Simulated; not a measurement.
# YF3: a trial structure relaxed, part 2 of 2

Aim: relax YF3 from this start, random cell without symmetry, and see where it ends.

DFT PBE, scalar-relativistic, plane waves, PAW. Earlier steps stand in the parts before.

## Step 3: Relaxing cell and atoms

input.yaml reads:

```yaml
crystal:
  lattice:
    - [3.9790264909, 0.0, 0.0]
    - [-1.9895132454, 3.4459380234, 0.0]
    - [0.0, 0.0, 4.3740516512]
  atoms:
    - { symbol: "Y", position: [0.0, 0.0, 0.0] }
    - { symbol: F, position: [0.0, 0.0, 0.5] }
    - { symbol: F, position: [0.6666666667, 0.3333333333, 0.1036731319] }
    - { symbol: F, position: [0.3333333333, 0.6666666667, 0.8963268681] }
basis:
  ecutwfc: 420
kpoints:
  mp_grid: { grid: [6, 6, 6] }
hamiltonian:
  xc: pbe
scf:
  occupations: { method: gaussian, width: 0.02 }
output:
  forces: true
  stress: true
  eigenvalues: true
relax:
  adjacent_minimum: "off"
  f_tol: 0.01
  max_steps: 80
  cell: { stress_tol: 0.05 }
```

Launch:

```
dft run input.yaml --threads 1 --pin off --max-ram 2560MiB --backend cpu --events-out ev --progress --plain --runs-dir out
```

The program printed, cut to the lines that bear on the results:

```text
Warning: RAYON_NUM_THREADS=1 ignored (pool sized by the plan → 1); use --threads N
[...]
Pseudopotentials: kind: paw
Pseudopotential: Y, paw, valence charge 11, recommended cutoff 420 eV (normal), Y.paw
Pseudopotential: F, paw, valence charge 7, recommended cutoff 420 eV (normal), F.paw
Functional definition: PBE
[...]
Crystal: 4 atoms, lattice volume = 59.975 Å³
Basis set: ecut = 420 eV, 1155 PW (Γ), exchange–correlation on 54×54×60 points (8 copies of the dense FFT grid, shifted against one another)
Bands: 20, of which v1, the nominal top of the filled ones, is band 16 counted from 1 (15 counted from 0)
Symmetry: 12 space group operations
Space group: P-3m1 (ITA 164), of the structure as read, at distance tolerance 3.9e-5 Å
k-points: 34 of 216
[...]
SCF iter   1: F=—  HF=-6281.813062 eV  |F-HF|=—  |Δ(HF+E_count)|=         —  Δρ=1.10e-3  dr2=1.80e-4  ethr=1.77e-3  ⟨swp⟩=6.2  Hψ=3232  notcnv=0
[...]
  k-point 0: bands = ["-36.1116", "-17.7155", "-17.0854", "-17.0357", "-16.0286", "-16.0286", "-15.8968", "-0.5022", "-0.5022", "1.2551", "1.6101", "1.8227", "1.8227", "1.9466", "2.3227", "2.3227", "10.1463", "10.3904", "10.3904", "12.5069"]
[...]
--- Relaxed structure (2 steps of the walk, 2 accepted, 1 SCFs on fresh bases) ---
  F+E_penalty+E_count = -6281.81322856 eV   max|allowed force component| = 8.546e-4 eV/Å   (the final SCF, on the basis selected at the relaxed cell)
  cell:  # Å, volume = 60.0601 Å³
    - [3.9816403613565057, -2.8886441056371e-11, 5.638588789560832e-20]
    - [-1.9908201806532362, 3.448201701682629, -1.127717757926341e-19]
    - [6.198370043952421e-20, -1.0735891840598338e-19, 4.3745280811652565]
  atoms:
    - { symbol: Y, position: [9.5283730106506e-36, 4.9394847163243946e-36, 3.8729901464328467e-22] }
    - { symbol: F, position: [3.77223068008521e-35, 0.0, 0.49999999999999994] }
    - { symbol: F, position: [0.6666666666666667, 0.33333333333333337, 0.10366177129873723] }
    - { symbol: F, position: [0.3333333333333333, 0.6666666666666669, 0.8963382287012628] }
```

It took 6 s on 1 thread of Intel Xeon Platinum 8375C at 2.90GHz (Ice Lake), shared host; peak memory 0.41 GiB.

Relaxation path:

```
step  energy from step 1 (eV/cell)  largest force component (eV/Å)  pressure (GPa)  volume (Å³)
   1                        0.0000                          0.0047            0.12        59.97
   2                        0.0003                          0.0008           -0.03        60.06
   3                        0.0000                          0.0009           -0.01        60.06
```

Step 1 is the start. Step 3 repeats the geometry before it on a plane-wave basis chosen anew for that cell, so its energy need not be comparable with the rows above.

|  | before | after | change |
| --- | --- | --- | --- |
| a (Å) | 3.979 | 3.982 | +0.1 % |
| b (Å) | 3.979 | 3.982 | +0.1 % |
| c (Å) | 4.374 | 4.375 | 0.0 % |
| volume (Å³/atom) | 14.99 | 15.02 | +0.1 % |
| shortest distance (Å) | 2.187 | 2.187 | 0.0 % |
| space group (0.01 Å) | P-3m1 | P-3m1 | same |

Forces and stress were held to the start's 12 operations: a distortion of lower symmetry was not tested.

## Step 4: Variant: occupations.method tetrahedron, width left out

input.yaml reads:

```yaml
crystal:
  lattice:
    - [3.9816403614, 0.0, 0.0]
    - [-1.9908201807, 3.4482017017, 0.0]
    - [0.0, 0.0, 4.3745280812]
  atoms:
    - { symbol: "Y", position: [0.0, 0.0, 0.0] }
    - { symbol: F, position: [0.0, 0.0, 0.5] }
    - { symbol: F, position: [0.6666666667, 0.3333333333, 0.1036617713] }
    - { symbol: F, position: [0.3333333333, 0.6666666667, 0.8963382287] }
basis:
  ecutwfc: 420
kpoints:
  mp_grid: { grid: [6, 6, 6] }
hamiltonian:
  xc: pbe
scf:
  occupations: { method: tetrahedron }
output:
  forces: true
  eigenvalues: true
  stress: true
```

Launch:

```
dft run input.yaml --threads 1 --pin off --max-ram 2560MiB --backend cpu --events-out ev --progress --plain --runs-dir out
```

The program printed:

```text
Warning: output.forces, output.stress, relax.cell or npt_langevin: where a Kohn–Sham band that disperses or a degenerate level is filled in part under the method tetrahedron, the forces or the stress that this run publishes need not agree with its energy (scf.occupations.method in the input reference, under Limitations); prefer a smearing scheme for the forces or the stress
Warning: RAYON_NUM_THREADS=1 ignored (pool sized by the plan → 1); use --threads N
[... 9 set-up lines as earlier in the session ...]
Crystal: 4 atoms, lattice volume = 60.060 Å³
Basis set: ecut = 420 eV, 1155 PW (Γ), exchange–correlation on 54×54×60 points (8 copies of the dense FFT grid, shifted against one another)
Bands: 20, of which v1, the nominal top of the filled ones, is band 16 counted from 1 (15 counted from 0)
[... 2 set-up lines as earlier in the session ...]
k-points: 34 of 216
[... 8 set-up lines as earlier in the session ...]
SCF iter   1: F=—  HF=-6281.813041 eV  |F-HF|=—  |Δ(HF+E_count)|=         —  Δρ=1.10e-3  dr2=1.80e-4  ethr=1.77e-3  ⟨swp⟩=6.2  Hψ=3242  notcnv=0
preconditioner: auto → Resta (q_TF=auto, 2.457 Å⁻¹)  ε∞=3.3  [insulator: Δε(μ)=7.648 eV  Ē_g=17.235 eV  n_scr=20 (ndim 8)  ℏωp=26.2 eV  f_vac=0.187  ε∞_Penn≈3.3]
SCF iter   2: F=—  HF=-6281.813308 eV  |F-HF|=—  |Δ(HF+E_count)|=   2.66e-4  Δρ=5.61e-4  dr2=4.80e-5  ethr=5.63e-7  ⟨swp⟩=3.1  Hψ=1784  notcnv=0
SCF iter   3: F=—  HF=-6281.813226 eV  |F-HF|=—  |Δ(HF+E_count)|=   8.13e-5  Δρ=1.18e-4  dr2=5.25e-6  ethr=1.50e-7  ⟨swp⟩=2.9  Hψ=1406  notcnv=0
SCF iter   4: F=—  HF=-6281.813228 eV  |F-HF|=—  |Δ(HF+E_count)|=   1.78e-6  Δρ=3.63e-5  dr2=5.19e-7  ethr=1.64e-8  ⟨swp⟩=2.2  Hψ=1234  notcnv=0
SCF iter   5: F=-6281.813229 eV  HF=-6281.813229 eV  |F-HF|=1.13e-8  |Δ(HF+E_count)|=   3.55e-7  Δρ=1.11e-5  dr2=6.64e-8  ethr=3.13e-10  ⟨swp⟩=4.4  Hψ=2403  notcnv=0
SCF 1 converged in 5 iterations: F = -6281.813229 eV  dr2 = 6.64e-8
SCF converged after 5 iterations
Stability not checked: this state was not tested for a lower state beside it, because cold or Methfessel-Paxton smearing, or corrected tetrahedra, fill the levels in a way that the test cannot read (fill_not_monotonic; see scf.lower_state_search)
Free energy (F): -6281.813229 eV
Harris-Foulkes:  -6281.813229 eV  (|F-HF|=1.13e-8)
Internal energy: -6281.813229 eV  (E = F + TS)
E sigma→0 (E₀):  -6281.813229 eV
Fermi energy:    2.500153 eV
--- Per-component energies (eV) ---
  E_band       = -248.951869
  E_kinetic    = 924.844740
  E_local      = -2580.741639  (includes V_loc(G=0)·N_el)
  E_nonlocal   = 269.254695
  E_hartree    = 948.458013
  E_xc         = -414.308277
  E_vxc        = -507.842692  (∫ρ·V_xc dr)
  E_paw        = -3426.934669  (= ΣΔE_a)
  E_vpaw       = -251.391736  (= ΣTr[D̂ρ^β])
  E_aug_tail   = 0.006240  (compensation charges beyond the density's cutoff)
  E_ewald      = -2002.392331
  E_smearing   = -0.000000  (= −TS)
  E_closure    = 0.000000  (closes the sum)
  Σ components = -6281.813229   (vs F -6281.813229, Δ=0.00e0)
--- Forces (eV/Å), atoms counted from 1 ---
  atom   1  Y     -0.00000000    -0.00000000    -0.00000000
  atom   2  F      0.00000000     0.00000000     0.00000000
  atom   3  F     -0.00000000    -0.00000000    -0.00088066
  atom   4  F      0.00000000     0.00000000     0.00088066
  max |Σ_I F_I| component: 4.63e-18 eV/Å
--- Stress (GPa, compression-positive) ---
       -0.009577       0.000000      -0.000000
       -0.000000      -0.009577       0.000000
       -0.000000       0.000000      -0.023063
  P = ⅓ Tr σ = -0.0141 GPa (-0.141 kbar)
--- Band table (eV; the first three rows and the last of 34) ---
  k-point 0: bands = ["-36.1119", "-17.7154", "-17.0855", "-17.0355", "-16.0289", "-16.0289", "-15.8969", "-0.5023", "-0.5023", "1.2551", "1.6101", "1.8228", "1.8228", "1.9467", "2.3228", "2.3228", "10.1463", "10.3903", "10.3903", "12.5068"]
  k-point 1: bands = ["-36.1101", "-17.7542", "-17.6324", "-16.8074", "-16.0272", "-16.0272", "-15.4194", "-0.5040", "-0.5040", "0.9852", "1.4690", "1.8100", "1.8100", "1.8342", "2.2741", "2.2741", "10.4919", "10.5801", "10.5801", "12.9213"]
  k-point 2: bands = ["-36.1065", "-18.1982", "-17.6953", "-16.7671", "-16.0240", "-16.0240", "-14.6988", "-0.5082", "-0.5082", "0.2273", "1.3156", "1.7802", "1.7828", "1.7828", "2.1856", "2.1856", "10.9654", "10.9654", "11.3520", "13.2669"]
  k-point 33: bands = ["-36.0782", "-18.2713", "-18.0510", "-18.0510", "-15.2103", "-15.2103", "-14.4292", "-0.3499", "0.0010", "0.2999", "0.2999", "1.7675", "1.7675", "2.1330", "2.2051", "2.2051", "10.9135", "10.9135", "11.7110", "11.7110"]
```

Wall time 1.5 s (1 thread of Intel Xeon Platinum 8375C at 2.90GHz (Ice Lake), shared host); peak memory 0.38 GiB.

| run | ending | energy change | pressure (GPa) | gap (eV) | force (eV/Å) | cycles | time |
| --- | --- | --- | --- | --- | --- | --- | --- |
| step 3 | converged | 0 | 0.0 | 7.65 | 0.00 | - | 6 s |
| variant | converged | 0.0 meV/atom (σ→0) | 0.0 | 7.65 | 0.00 | 5 | 1.5 s |

The changed input (smearing) leaves the energy the same to the digits printed.

## Step 5: Results

The summary covers parts 1 to 2. Changes of volume or cell count from the first structure of part 1.

Formation energies count from the elements, computed with the same settings in runs not shown here.

| quantity | value |
| --- | --- |
| cell | a = 3.982 Å, b = 3.982 Å, c = 4.375 Å, α = 90.00°, β = 90.00°, γ = 120.00° |
| space group | P-3m1 (No. 164) |
| volume | 15.02 Å³/atom |
| gap on the mesh | 7.65 eV |
| formation energy from the elements | -4.091 eV/atom |

What this shows: The structure ended in another space group than at the start: P1 to P-3m1. With -4.09 eV/atom it lies under the elements, which doesn't yet make it stable against other compounds of them.

The gaps are Kohn-Sham values of a semilocal functional, not quasiparticle or optical gaps. Such gaps usually fall short of the measured ones.
